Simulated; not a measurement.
# HgI2: the cost of one run

Program: an electronic-structure code. Level of theory: DFT PBE+D3(BJ), scalar-relativistic, plane waves, PAW. These are calculated values, not measurements.

## Step 1: The starting structure

It takes space group P4/mmm (No. 123, tetragonal). Conventional cell: a = 3.069 Å, b = 3.069 Å, c = 8.603 Å, α = 90.00°, β = 90.00°, γ = 90.00°. Hg (site symmetry 4/mmm) is surrounded by 2 I at 2.59 Å. I (site symmetry 4mm) has 1 Hg at 2.59 Å as nearest neighbours.

Structure file:

```xyz
3
Lattice="3.0686 0.0000 0.0000 0.0000 3.0686 0.0000 0.0000 0.0000 8.6030" Properties=species:S:1:pos:R:3 pbc="T T T"
Hg    0.0000    0.0000    0.0000
I     0.0000    0.0000    2.5915
I     0.0000    0.0000    6.0115
```

Recipe of the guess: sheets of the Te2Au type stacked in turn (P4/mmm, No. 123). Its size is a rough estimate.

## Step 2: Probe: one point on a coarse mesh

Contents of input.yaml:

```yaml
crystal:
  lattice:
    - [3.06863092, 0.0, 0.0]
    - [0.0, 3.06863092, 0.0]
    - [0.0, 0.0, 8.60297308]
  atoms:
    - { symbol: Hg, position: [0.0, 0.0, 0.0] }
    - { symbol: I, position: [0.0, 0.0, 0.30123151] }
    - { symbol: I, position: [0.0, 0.0, 0.69876849] }
basis:
  ecutwfc: 420
kpoints:
  mp_grid: { grid: [6, 6, 2] }
hamiltonian:
  xc: pbe
  dispersion: d3bj
scf:
  occupations: { method: gaussian, width: 0.1 }
  lower_state_search: "off"
output:
  forces: true
  stress: true
  eigenvalues: true
```

Launch:

```console
$ dft run input.yaml --threads 1 --pin off --max-ram 2048MiB --backend cpu --events-out ev --progress --plain --runs-dir out
```

**Question.** How long does this run take on 1 thread of Arm Neoverse V2, shared host, and how much memory does it need?

About 2.6 s, with a peak of 0.35 GiB.
